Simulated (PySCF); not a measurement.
# From one method to the next for Tl⁺, part 3 of 4

PySCF 2.14.0; each run moves one setting of the base script, with the edits that it forces. Earlier steps stand in the parts before.

### Step 5. UHF

Variant 3 changes SCF type: ROHF → UHF.

input.py

```python
from pyscf import gto, scf, mcscf, mrpt

mol = gto.M(
    atom='Tl 0 0 0',
    basis='def2-tzvpp',
    ecp={'Tl': 'def2-tzvpp'},
    charge=1,
    spin=0,
    verbose=4,
)
mf = scf.UHF(mol)
mf.kernel()
mc = mcscf.CASSCF(mf, 6, 6)
mc.kernel()
mc.analyze()
mrpt.NEVPT(mc).kernel()
mf.dip_moment()
print('orbital energies (hartree):', [e[max(0, n-3):n+3].round(4) for e, n in zip(mf.mo_energy, mol.nelec)])
```

Started as:

```bash
$ OMP_NUM_THREADS=1 python input.py
```

The program printed:

```text
[... 19 set-up lines left out, the same as in an earlier log ...]
******** <class 'pyscf.scf.uhf.UHF'> ********
method = UHF
[... 12 set-up lines left out, the same as in an earlier log ...]
number electrons alpha = 10  beta = 10
[... 1 set-up line left out, the same as in an earlier log ...]
init E= -140.777457753485
[... the frontier-level lines of each cycle are left out ...]
cycle= 1 E= -171.162624790389  delta_E= -30.4  |g|= 1.01  |ddm|= 6.53
cycle= 2 E= -171.3115350705  delta_E= -0.149  |g|= 0.268  |ddm|= 1.46
cycle= 3 E= -171.329860947898  delta_E= -0.0183  |g|= 0.0536  |ddm|= 0.413
cycle= 4 E= -171.330782367316  delta_E= -0.000921  |g|= 0.000839  |ddm|= 0.0816
cycle= 5 E= -171.330782890714  delta_E= -5.23e-07  |g|= 0.000139  |ddm|= 0.0037
cycle= 6 E= -171.330782915118  delta_E= -2.44e-08  |g|= 1.02e-05  |ddm|= 0.00108
cycle= 7 E= -171.330782915153  delta_E= -3.51e-11  |g|= 3.46e-07  |ddm|= 2.77e-05
Extra cycle  E= -171.330782915153  delta_E= 5.68e-14  |g|= 8.51e-08  |ddm|= 9.91e-07
converged SCF energy = -171.330782915153  <S^2> = -1.7763568e-14  2S+1 = 1

******** <class 'pyscf.mcscf.mc1step.CASSCF'> ********
CAS (3e+3e, 6o), ncore = 7, nvir = 37
max_cycle_macro = 50
max_cycle_micro = 4
conv_tol = 1e-07
conv_tol_grad = None
orbital rotation max_stepsize = 0.02
orbital rotation threshold for CI restart = 0.01
augmented hessian ah_max_cycle = 30
augmented hessian ah_conv_tol = 1e-12
augmented hessian ah_linear dependence = 1e-14
augmented hessian ah_level shift = 1e-08
augmented hessian ah_start_tol = 2.5
augmented hessian ah_start_cycle = 3
augmented hessian ah_grad_trust_region = 3
kf_trust_region = 3
kf_interval = 4
ci_response_space = 4
ci_grad_trust_region = 3
with_dep4 0
natorb = False
canonicalization = True
sorting_mo_energy = False
ao2mo_level = 2
internal_rotation = False
******** <class 'pyscf.fci.direct_spin1.FCISolver'> ********
max. cycles = 50
conv_tol = 1e-08
davidson only = False
linear dependence = 1e-12
level shift = 0.001
max iter space = 12
nroots = 1
pspace_size = 400
spin = None
CASCI E = -171.342664916267  S^2 = 0.0000000
Set conv_tol_grad to 0.000316228
macro iter   1 ( 21 JK    4 micro), CASSCF E = -171.365315979060  dE = -2.26510628e-02  S^2 = 0.0000000
               |grad[o]|=0.0174  |grad[c]|=0.0265  |ddm|=0.0444  |maxRot[o]|=0.306
macro iter   2 ( 21 JK    4 micro), CASSCF E = -171.367308481809  dE = -1.99250275e-03  S^2 = 0.0000000
               |grad[o]|=0.0122  |grad[c]|=0.0188  |ddm|=0.0111  |maxRot[o]|=0.0949
macro iter   3 ( 17 JK    4 micro), CASSCF E = -171.368648128431  dE = -1.33964662e-03  S^2 = 0.0000000
               |grad[o]|=0.00889  |grad[c]|=0.0312  |ddm|=0.0119  |maxRot[o]|=0.0967
macro iter   4 ( 11 JK    3 micro), CASSCF E = -171.370808369727  dE = -2.16024130e-03  S^2 = 0.0000000
               |grad[o]|=0.0058  |grad[c]|=0.0299  |ddm|=0.0125  |maxRot[o]|=0.118
macro iter   5 ( 12 JK    3 micro), CASSCF E = -171.373750065561  dE = -2.94169583e-03  S^2 = 0.0000000
               |grad[o]|=0.00532  |grad[c]|=0.0437  |ddm|=0.0127  |maxRot[o]|=0.136
macro iter   6 ( 12 JK    3 micro), CASSCF E = -171.375806408464  dE = -2.05634290e-03  S^2 = 0.0000000
               |grad[o]|=0.0069  |grad[c]|=0.0315  |ddm|=0.00958  |maxRot[o]|=0.144
macro iter   7 ( 19 JK    4 micro), CASSCF E = -171.376538068595  dE = -7.31660131e-04  S^2 = 0.0000000
               |grad[o]|=0.00604  |grad[c]|=0.0504  |ddm|=0.00925  |maxRot[o]|=0.253
macro iter   8 ( 17 JK    4 micro), CASSCF E = -171.377216607588  dE = -6.78538993e-04  S^2 = 0.0000000
               |grad[o]|=0.0135  |grad[c]|=0.00838  |ddm|=0.00177  |maxRot[o]|=0.0981
macro iter   9 ( 14 JK    4 micro), CASSCF E = -171.377297494326  dE = -8.08867375e-05  S^2 = 0.0000000
               |grad[o]|=0.00321  |grad[c]|=0.00368  |ddm|=0.000442  |maxRot[o]|=0.0374
macro iter  10 ( 12 JK    3 micro), CASSCF E = -171.377310593521  dE = -1.30991955e-05  S^2 = 0.0000000
               |grad[o]|=0.000659  |grad[c]|=0.000795  |ddm|=0.000361  |maxRot[o]|=0.0156
macro iter  11 ( 11 JK    3 micro), CASSCF E = -171.377312771359  dE = -2.17783810e-06  S^2 = 0.0000000
               |grad[o]|=0.000197  |grad[c]|=0.000352  |ddm|=0.000177  |maxRot[o]|=0.00751
macro iter  12 (  4 JK    1 micro), CASSCF E = -171.377312952383  dE = -1.81023950e-07  S^2 = 0.0000000
               |grad[o]|=6.5e-05  |grad[c]|=0.000452  |ddm|=4.04e-05  |maxRot[o]|=0.00155
macro iter  13 (  3 JK    1 micro), CASSCF E = -171.377313013483  dE = -6.11000814e-08  S^2 = 0.0000000
               |grad[o]|=5.31e-05  |grad[c]|=0.000313  |ddm|=2.87e-05  |maxRot[o]|=0.000761
1-step CASSCF converged in  13 macro (174 JK  41 micro) steps
CASSCF canonicalization
Density matrix diagonal elements [1.99443926 1.99443802 1.98801573 0.00693003 0.00695031 0.00922665]
CASSCF energy = -171.377313013483
CASCI E = -171.377313013483  E(CI) = -15.6667603825796  S^2 = 0.0000000
Natural occ [1.99444068 1.99444065 1.98801168 0.01016586 0.00647058 0.00647055]
Natural orbital (expansion on meta-Lowdin AOs) in CAS space
               #1        #2        #3        #4        #5
0 Tl 5s          0.00000  -0.00001   0.01308  -0.00000  -0.00000
0 Tl 6s         -0.00004   0.00014   0.52561  -0.00000  -0.00000
0 Tl 7s          0.00000  -0.00001  -0.02486   0.00000  -0.00000
0 Tl 8s         -0.00000   0.00001   0.01945  -0.00000   0.00000
0 Tl 9s         -0.00000   0.00001   0.01808  -0.00000   0.00000
0 Tl 10s         0.00000  -0.00002  -0.04570   0.00000  -0.00000
0 Tl 5px         0.00000   0.00000   0.00000   0.00024  -0.01406
0 Tl 5py        -0.00000  -0.00000   0.00000  -0.03073   0.00053
0 Tl 5pz         0.00000   0.00000   0.00000   0.00111   0.01751
0 Tl 6px         0.00000   0.00000   0.00000   0.00201  -0.09753
0 Tl 6py        -0.00000  -0.00000   0.00000  -0.26128   0.00369
0 Tl 6pz         0.00000   0.00000   0.00000   0.00946   0.12150
0 Tl 7px         0.00000   0.00000  -0.00000  -0.00238   0.12515
0 Tl 7py        -0.00000  -0.00000  -0.00000   0.30941  -0.00473
0 Tl 7pz         0.00000  -0.00000   0.00000  -0.01120  -0.15590
0 Tl 8px        -0.00000  -0.00000   0.00000  -0.00330   0.14107
0 Tl 8py        -0.00000  -0.00000   0.00000   0.43032  -0.00536
0 Tl 8pz         0.00000   0.00000   0.00000  -0.01558  -0.17574
0 Tl 9px        -0.00000   0.00000  -0.00000   0.00257  -0.12651
0 Tl 9py         0.00000   0.00000   0.00000  -0.33551   0.00479
0 Tl 9pz        -0.00000   0.00000  -0.00000   0.01215   0.15760
0 Tl 5dxy       -0.00640  -0.05109  -0.34609   0.00000  -0.00000
0 Tl 5dyz       -0.03023  -0.00256   0.00032   0.00000   0.00000
0 Tl 5dz^2      -0.01616  -0.02775  -0.60089   0.00000   0.00000
0 Tl 5dxz        0.82748  -0.10328  -0.00938  -0.00000   0.00000
0 Tl 5dx2-y2     0.10239   0.82601  -0.04420  -0.00000   0.00000
0 Tl 6dxy        0.00021   0.00165   0.01115  -0.00000  -0.00000
0 Tl 6dyz       -0.00097  -0.00008   0.00001   0.00000   0.00000
0 Tl 6dz^2      -0.00052  -0.00089  -0.01936   0.00000  -0.00000
0 Tl 6dxz       -0.42632   0.05321   0.00488  -0.00000   0.00000
0 Tl 6dx2-y2     0.05275   0.42556  -0.02297   0.00000  -0.00000
0 Tl 7dxy        0.00444   0.03547   0.24239   0.00000   0.00000
0 Tl 7dyz       -0.02098  -0.00177   0.00022   0.00000   0.00000
0 Tl 7dz^2      -0.01122  -0.01926  -0.42084  -0.00000   0.00000
0 Tl 7dxz       -0.34158   0.04263   0.00391  -0.00000   0.00000
0 Tl 7dx2-y2     0.04227   0.34097  -0.01842   0.00000  -0.00000
0 Tl 5f-3       -0.00000  -0.00000   0.00000  -0.00042   0.01312
0 Tl 5f-2       -0.00000  -0.00000  -0.00000   0.23454  -0.03794
0 Tl 5f-1        0.00000  -0.00000  -0.00000  -0.02087  -0.23594
0 Tl 5f+0        0.00000  -0.00000  -0.00000  -0.00181   0.07759
0 Tl 5f+1        0.00000  -0.00000  -0.00000  -0.02694  -0.30564
0 Tl 5f+2       -0.00000  -0.00000   0.00000  -0.00702   0.30116
0 Tl 5f+3       -0.00000  -0.00000  -0.00000  -0.57729   0.01200
0 Tl 6f-3        0.00000  -0.00000   0.00000   0.00067  -0.02036
0 Tl 6f-2        0.00000   0.00000   0.00000  -0.37864   0.05889
0 Tl 6f-1       -0.00000   0.00000  -0.00000  -0.03370  -0.36618
0 Tl 6f+0        0.00000   0.00000  -0.00000  -0.00291   0.12042
0 Tl 6f+1        0.00000   0.00000  -0.00000  -0.04350  -0.47436
0 Tl 6f+2        0.00000   0.00000  -0.00000  -0.01134   0.46743
0 Tl 6f+3       -0.00000  -0.00000  -0.00000   0.02544  -0.00034
               #6
0 Tl 5s          0.00000
0 Tl 6s          0.00000
0 Tl 7s          0.00000
0 Tl 8s         -0.00000
0 Tl 9s         -0.00000
0 Tl 10s         0.00000
0 Tl 5px        -0.01752
0 Tl 5py        -0.00064
0 Tl 5pz        -0.01404
0 Tl 6px        -0.12154
0 Tl 6py        -0.00447
0 Tl 6pz        -0.09743
0 Tl 7px         0.15596
0 Tl 7py         0.00574
0 Tl 7pz         0.12502
0 Tl 8px         0.17580
0 Tl 8py         0.00647
0 Tl 8pz         0.14093
0 Tl 9px        -0.15766
0 Tl 9py        -0.00580
0 Tl 9pz        -0.12638
0 Tl 5dxy        0.00000
0 Tl 5dyz        0.00000
0 Tl 5dz^2      -0.00000
0 Tl 5dxz        0.00000
0 Tl 5dx2-y2     0.00000
0 Tl 6dxy        0.00000
0 Tl 6dyz        0.00000
0 Tl 6dz^2       0.00000
0 Tl 6dxz        0.00000
0 Tl 6dx2-y2    -0.00000
0 Tl 7dxy       -0.00000
0 Tl 7dyz        0.00000
0 Tl 7dz^2      -0.00000
0 Tl 7dxz        0.00000
0 Tl 7dx2-y2    -0.00000
0 Tl 5f-3        0.02591
0 Tl 5f-2        0.03171
0 Tl 5f-1        0.18921
0 Tl 5f+0        0.09614
0 Tl 5f+1        0.24454
0 Tl 5f+2        0.37492
0 Tl 5f+3       -0.03587
0 Tl 6f-3       -0.04022
0 Tl 6f-2       -0.04920
0 Tl 6f-1        0.29365
0 Tl 6f+0        0.14922
0 Tl 6f+1        0.37954
0 Tl 6f+2        0.58189
0 Tl 6f+3        0.00095
<mo_coeff-mcscf|mo_coeff-hf>  1      1        0.99999526
<mo_coeff-mcscf|mo_coeff-hf>  2      2        0.61187120
<mo_coeff-mcscf|mo_coeff-hf>  2      3        0.78916547
<mo_coeff-mcscf|mo_coeff-hf>  3      4        0.99700312
<mo_coeff-mcscf|mo_coeff-hf>  4      2        0.79086472
[... 72 lines left out ...]
<mo_coeff-mcscf|mo_coeff-hf>  44     42      -0.40955001
<mo_coeff-mcscf|mo_coeff-hf>  44     43      -0.49792240
<mo_coeff-mcscf|mo_coeff-hf>  44     44       0.64851734
<mo_coeff-mcscf|mo_coeff-hf>  45     45       0.99999984
<mo_coeff-mcscf|mo_coeff-hf>  46     46       1.00000000
<mo_coeff-mcscf|mo_coeff-hf>  47     47       0.99543723
<mo_coeff-mcscf|mo_coeff-hf>  48     48       0.78625771
<mo_coeff-mcscf|mo_coeff-hf>  48     49      -0.61098510
<mo_coeff-mcscf|mo_coeff-hf>  49     48       0.61519183
<mo_coeff-mcscf|mo_coeff-hf>  49     49       0.78793048
<mo_coeff-mcscf|mo_coeff-hf>  50     50       1.00000000
** Largest CI components **
  [alpha occ-orbitals] [beta occ-orbitals]            CI coefficient
  [0 1 2]              [0 1 2]                        -0.994240271985
 ** Mulliken pop on meta-lowdin orthogonal AOs  **
 ** Mulliken pop  **
pop of  0 Tl 5s           1.80759
pop of  0 Tl 6s           1.97253
pop of  0 Tl 7s           0.00373
pop of  0 Tl 8s           0.05258
pop of  0 Tl 9s           0.01026
pop of  0 Tl 10s          0.14997
pop of  0 Tl 5px          0.00736
pop of  0 Tl 5py          0.00737
pop of  0 Tl 5pz          0.00736
pop of  0 Tl 6px          1.64461
pop of  0 Tl 6py          1.64662
pop of  0 Tl 6pz          1.64461
pop of  0 Tl 7px          0.18819
pop of  0 Tl 7py          0.18838
pop of  0 Tl 7pz          0.18819
pop of  0 Tl 8px          0.04729
pop of  0 Tl 8py          0.04836
pop of  0 Tl 8pz          0.04730
pop of  0 Tl 9px          0.11356
pop of  0 Tl 9py          0.11396
pop of  0 Tl 9pz          0.11356
pop of  0 Tl 5dxy         1.34731
pop of  0 Tl 5dyz         1.35040
pop of  0 Tl 5dz^2        1.34114
pop of  0 Tl 5dxz         1.38906
pop of  0 Tl 5dx2-y2      1.38903
pop of  0 Tl 6dxy         0.00135
pop of  0 Tl 6dyz         0.00134
pop of  0 Tl 6dz^2        0.00136
pop of  0 Tl 6dxz         0.36869
pop of  0 Tl 6dx2-y2      0.36870
pop of  0 Tl 7dxy         0.64917
pop of  0 Tl 7dyz         0.64826
pop of  0 Tl 7dz^2        0.65102
pop of  0 Tl 7dxz         0.23670
pop of  0 Tl 7dx2-y2      0.23670
pop of  0 Tl 5f-3         0.00001
pop of  0 Tl 5f-2         0.00058
pop of  0 Tl 5f-1         0.00060
pop of  0 Tl 5f+0         0.00010
pop of  0 Tl 5f+1         0.00100
pop of  0 Tl 5f+2         0.00150
pop of  0 Tl 5f+3         0.00340
pop of  0 Tl 6f-3         0.00001
pop of  0 Tl 6f-2         0.00150
pop of  0 Tl 6f-1         0.00144
pop of  0 Tl 6f+0         0.00024
pop of  0 Tl 6f+1         0.00241
pop of  0 Tl 6f+2         0.00361
pop of  0 Tl 6f+3         0.00001
 ** Mulliken atomic charges  **
charge of    0Tl =      1.00000
Mulliken spin population analysis on meta-Lowdin AOs:
 ** Mulliken pop on meta-lowdin orthogonal AOs  **
 ** Mulliken pop  **
pop of  0 Tl 5s           0.00000
pop of  0 Tl 6s           0.00000
pop of  0 Tl 7s           0.00000
pop of  0 Tl 8s           0.00000
pop of  0 Tl 9s           0.00000
pop of  0 Tl 10s          0.00000
pop of  0 Tl 5px          0.00000
pop of  0 Tl 5py          0.00000
pop of  0 Tl 5pz          0.00000
pop of  0 Tl 6px          0.00000
pop of  0 Tl 6py         -0.00000
pop of  0 Tl 6pz          0.00000
pop of  0 Tl 7px          0.00000
pop of  0 Tl 7py         -0.00000
pop of  0 Tl 7pz          0.00000
pop of  0 Tl 8px          0.00000
pop of  0 Tl 8py         -0.00000
pop of  0 Tl 8pz          0.00000
pop of  0 Tl 9px          0.00000
pop of  0 Tl 9py         -0.00000
pop of  0 Tl 9pz         -0.00000
pop of  0 Tl 5dxy         0.00000
pop of  0 Tl 5dyz         0.00000
pop of  0 Tl 5dz^2        0.00000
pop of  0 Tl 5dxz         0.00000
pop of  0 Tl 5dx2-y2      0.00000
pop of  0 Tl 6dxy         0.00000
pop of  0 Tl 6dyz        -0.00000
pop of  0 Tl 6dz^2       -0.00000
pop of  0 Tl 6dxz         0.00000
pop of  0 Tl 6dx2-y2      0.00000
pop of  0 Tl 7dxy         0.00000
pop of  0 Tl 7dyz        -0.00000
pop of  0 Tl 7dz^2        0.00000
pop of  0 Tl 7dxz        -0.00000
pop of  0 Tl 7dx2-y2     -0.00000
pop of  0 Tl 5f-3         0.00000
pop of  0 Tl 5f-2         0.00000
pop of  0 Tl 5f-1        -0.00000
pop of  0 Tl 5f+0        -0.00000
pop of  0 Tl 5f+1        -0.00000
pop of  0 Tl 5f+2        -0.00000
pop of  0 Tl 5f+3         0.00000
pop of  0 Tl 6f-3        -0.00000
pop of  0 Tl 6f-2         0.00000
pop of  0 Tl 6f-1         0.00000
pop of  0 Tl 6f+0        -0.00000
pop of  0 Tl 6f+1         0.00000
pop of  0 Tl 6f+2        -0.00000
pop of  0 Tl 6f+3         0.00000
 ** Mulliken atomic charges  **
charge of    0Tl =     21.00000
spop of 0 Tl 5s         0.00000
spop of 0 Tl 6s         0.00000
spop of 0 Tl 7s         0.00000
spop of 0 Tl 8s         0.00000
spop of 0 Tl 9s         0.00000
spop of 0 Tl 10s        0.00000
spop of 0 Tl 5px        0.00000
spop of 0 Tl 5py        0.00000
spop of 0 Tl 5pz        0.00000
spop of 0 Tl 6px        0.00000
spop of 0 Tl 6py       -0.00000
spop of 0 Tl 6pz        0.00000
spop of 0 Tl 7px        0.00000
spop of 0 Tl 7py       -0.00000
spop of 0 Tl 7pz        0.00000
spop of 0 Tl 8px        0.00000
spop of 0 Tl 8py       -0.00000
spop of 0 Tl 8pz        0.00000
spop of 0 Tl 9px        0.00000
spop of 0 Tl 9py       -0.00000
spop of 0 Tl 9pz       -0.00000
spop of 0 Tl 5dxy       0.00000
spop of 0 Tl 5dyz       0.00000
spop of 0 Tl 5dz^2      0.00000
spop of 0 Tl 5dxz       0.00000
spop of 0 Tl 5dx2-y2    0.00000
spop of 0 Tl 6dxy       0.00000
spop of 0 Tl 6dyz      -0.00000
spop of 0 Tl 6dz^2     -0.00000
spop of 0 Tl 6dxz       0.00000
spop of 0 Tl 6dx2-y2    0.00000
spop of 0 Tl 7dxy       0.00000
spop of 0 Tl 7dyz      -0.00000
spop of 0 Tl 7dz^2      0.00000
spop of 0 Tl 7dxz      -0.00000
spop of 0 Tl 7dx2-y2   -0.00000
spop of 0 Tl 5f-3       0.00000
spop of 0 Tl 5f-2       0.00000
spop of 0 Tl 5f-1      -0.00000
spop of 0 Tl 5f+0      -0.00000
spop of 0 Tl 5f+1      -0.00000
spop of 0 Tl 5f+2      -0.00000
spop of 0 Tl 5f+3       0.00000
spop of 0 Tl 6f-3      -0.00000
spop of 0 Tl 6f-2       0.00000
spop of 0 Tl 6f-1       0.00000
spop of 0 Tl 6f+0      -0.00000
spop of 0 Tl 6f+1       0.00000
spop of 0 Tl 6f+2      -0.00000
spop of 0 Tl 6f+3       0.00000
Mulliken atomic spins:
spin of  0Tl =      0.00000

******** <class 'pyscf.mrpt.nevpt2.NEVPT'> ********
NEVPT2 (3e+3e, 6o), ncore = 7, nvir = 37
root = 0
Natural occ [1.99444068 1.99444065 1.98801168 0.01016586 0.00647058 0.00647055]
Natural orbital (expansion on meta-Lowdin AOs) in CAS space
               #1        #2        #3        #4        #5
0 Tl 5s          0.00000  -0.00001   0.01308  -0.00000  -0.00000
0 Tl 6s         -0.00004   0.00014   0.52561  -0.00000  -0.00000
0 Tl 7s          0.00000  -0.00001  -0.02486   0.00000  -0.00000
0 Tl 8s         -0.00000   0.00001   0.01945  -0.00000   0.00000
0 Tl 9s         -0.00000   0.00001   0.01808  -0.00000   0.00000
0 Tl 10s         0.00000  -0.00002  -0.04570   0.00000  -0.00000
0 Tl 5px         0.00000   0.00000   0.00000   0.00024  -0.01406
0 Tl 5py        -0.00000  -0.00000   0.00000  -0.03073   0.00053
0 Tl 5pz         0.00000   0.00000   0.00000   0.00111   0.01751
0 Tl 6px         0.00000   0.00000   0.00000   0.00201  -0.09753
0 Tl 6py        -0.00000  -0.00000   0.00000  -0.26128   0.00369
0 Tl 6pz         0.00000   0.00000   0.00000   0.00946   0.12150
0 Tl 7px         0.00000   0.00000  -0.00000  -0.00238   0.12515
0 Tl 7py        -0.00000  -0.00000  -0.00000   0.30941  -0.00473
0 Tl 7pz         0.00000  -0.00000   0.00000  -0.01120  -0.15590
0 Tl 8px        -0.00000  -0.00000   0.00000  -0.00330   0.14107
0 Tl 8py        -0.00000  -0.00000   0.00000   0.43032  -0.00536
0 Tl 8pz         0.00000   0.00000   0.00000  -0.01558  -0.17574
0 Tl 9px        -0.00000   0.00000  -0.00000   0.00257  -0.12651
0 Tl 9py         0.00000   0.00000   0.00000  -0.33551   0.00479
0 Tl 9pz        -0.00000   0.00000  -0.00000   0.01215   0.15760
0 Tl 5dxy       -0.00640  -0.05109  -0.34609   0.00000  -0.00000
0 Tl 5dyz       -0.03023  -0.00256   0.00032   0.00000   0.00000
0 Tl 5dz^2      -0.01616  -0.02775  -0.60089   0.00000   0.00000
0 Tl 5dxz        0.82748  -0.10328  -0.00938  -0.00000   0.00000
0 Tl 5dx2-y2     0.10239   0.82601  -0.04420  -0.00000   0.00000
0 Tl 6dxy        0.00021   0.00165   0.01115  -0.00000  -0.00000
0 Tl 6dyz       -0.00097  -0.00008   0.00001   0.00000   0.00000
0 Tl 6dz^2      -0.00052  -0.00089  -0.01936   0.00000  -0.00000
0 Tl 6dxz       -0.42632   0.05321   0.00488  -0.00000   0.00000
0 Tl 6dx2-y2     0.05275   0.42556  -0.02297   0.00000  -0.00000
0 Tl 7dxy        0.00444   0.03547   0.24239   0.00000   0.00000
0 Tl 7dyz       -0.02098  -0.00177   0.00022   0.00000   0.00000
0 Tl 7dz^2      -0.01122  -0.01926  -0.42084  -0.00000   0.00000
0 Tl 7dxz       -0.34158   0.04263   0.00391  -0.00000   0.00000
0 Tl 7dx2-y2     0.04227   0.34097  -0.01842   0.00000  -0.00000
0 Tl 5f-3       -0.00000  -0.00000   0.00000  -0.00042   0.01312
0 Tl 5f-2       -0.00000  -0.00000  -0.00000   0.23454  -0.03794
0 Tl 5f-1        0.00000  -0.00000  -0.00000  -0.02087  -0.23594
0 Tl 5f+0        0.00000  -0.00000  -0.00000  -0.00181   0.07759
0 Tl 5f+1        0.00000  -0.00000  -0.00000  -0.02694  -0.30564
0 Tl 5f+2       -0.00000  -0.00000   0.00000  -0.00702   0.30116
0 Tl 5f+3       -0.00000  -0.00000  -0.00000  -0.57729   0.01200
0 Tl 6f-3        0.00000  -0.00000   0.00000   0.00067  -0.02036
0 Tl 6f-2        0.00000   0.00000   0.00000  -0.37864   0.05889
0 Tl 6f-1       -0.00000   0.00000  -0.00000  -0.03370  -0.36618
0 Tl 6f+0        0.00000   0.00000  -0.00000  -0.00291   0.12042
0 Tl 6f+1        0.00000   0.00000  -0.00000  -0.04350  -0.47436
0 Tl 6f+2        0.00000   0.00000  -0.00000  -0.01134   0.46743
0 Tl 6f+3       -0.00000  -0.00000  -0.00000   0.02544  -0.00034
               #6
0 Tl 5s          0.00000
0 Tl 6s          0.00000
0 Tl 7s          0.00000
0 Tl 8s         -0.00000
0 Tl 9s         -0.00000
0 Tl 10s         0.00000
0 Tl 5px        -0.01752
0 Tl 5py        -0.00064
0 Tl 5pz        -0.01404
0 Tl 6px        -0.12154
0 Tl 6py        -0.00447
0 Tl 6pz        -0.09743
0 Tl 7px         0.15596
0 Tl 7py         0.00574
0 Tl 7pz         0.12502
0 Tl 8px         0.17580
0 Tl 8py         0.00647
0 Tl 8pz         0.14093
0 Tl 9px        -0.15766
0 Tl 9py        -0.00580
0 Tl 9pz        -0.12638
0 Tl 5dxy        0.00000
0 Tl 5dyz        0.00000
0 Tl 5dz^2      -0.00000
0 Tl 5dxz        0.00000
0 Tl 5dx2-y2     0.00000
0 Tl 6dxy        0.00000
0 Tl 6dyz        0.00000
0 Tl 6dz^2       0.00000
0 Tl 6dxz        0.00000
0 Tl 6dx2-y2    -0.00000
0 Tl 7dxy       -0.00000
0 Tl 7dyz        0.00000
0 Tl 7dz^2      -0.00000
0 Tl 7dxz        0.00000
0 Tl 7dx2-y2    -0.00000
0 Tl 5f-3        0.02591
0 Tl 5f-2        0.03171
0 Tl 5f-1        0.18921
0 Tl 5f+0        0.09614
0 Tl 5f+1        0.24454
0 Tl 5f+2        0.37492
0 Tl 5f+3       -0.03587
0 Tl 6f-3       -0.04022
0 Tl 6f-2       -0.04920
0 Tl 6f-1        0.29365
0 Tl 6f+0        0.14922
0 Tl 6f+1        0.37954
0 Tl 6f+2        0.58189
0 Tl 6f+3        0.00095
<CAS-nat-orb|mo-hf>  8      8        0.90203735
<CAS-nat-orb|mo-hf>  9      9        0.96643841
<CAS-nat-orb|mo-hf>  10     5       -0.66788837
<CAS-nat-orb|mo-hf>  10     6       -0.51230904
<CAS-nat-orb|mo-hf>  10     10       0.52895926
<CAS-nat-orb|mo-hf>  11     42      -0.42877061
<CAS-nat-orb|mo-hf>  12     39      -0.40467853
<CAS-nat-orb|mo-hf>  12     40       0.42534269
<CAS-nat-orb|mo-hf>  13     41      -0.56291229
Sr    (-1)',   E = -0.01669194784262
Si    (+1)',   E = -0.00082706874319
Sijrs (0)  ,   E = -0.13234001876878
Sijr  (+1) ,   E = -0.00905525386200
Srsi  (-1) ,   E = -0.10186962681571
Srs   (-2) ,   E = -0.02511187794610
Sij   (+2) ,   E = -0.00167228729447
Sir   (0)' ,   E = -0.06850482970107
Nevpt2 Energy = -0.356072910973942

WARN: System has nonzero charge 1; the dipole moment is origin-dependent.
Location of origin: [0. 0. 0.]

Dipole moment(X, Y, Z, Debye):  0.00000, -0.00000,  0.00000
orbital energies (hartree): [array([-1.1079, -1.1079, -0.688 , -0.1768, -0.1768, -0.1768]), array([-1.1079, -1.1079, -0.688 , -0.1768, -0.1768, -0.1768])]
```

Wall time 5.3 s (1 thread of Intel Xeon Platinum 8488C, shared host).

This run: E(SCF) = -171.330783 Eh (no change), 7 cycles, E(CAS) − E(SCF) = -0.04653 Eh, NEVPT2 = -0.35607 Eh.

Natural occupations of the active orbitals: 1.99, 1.99, 1.99, 0.01, 0.01, 0.01. All lie within 0.1 of a whole number.

(Part 3 of 4 ends here.)
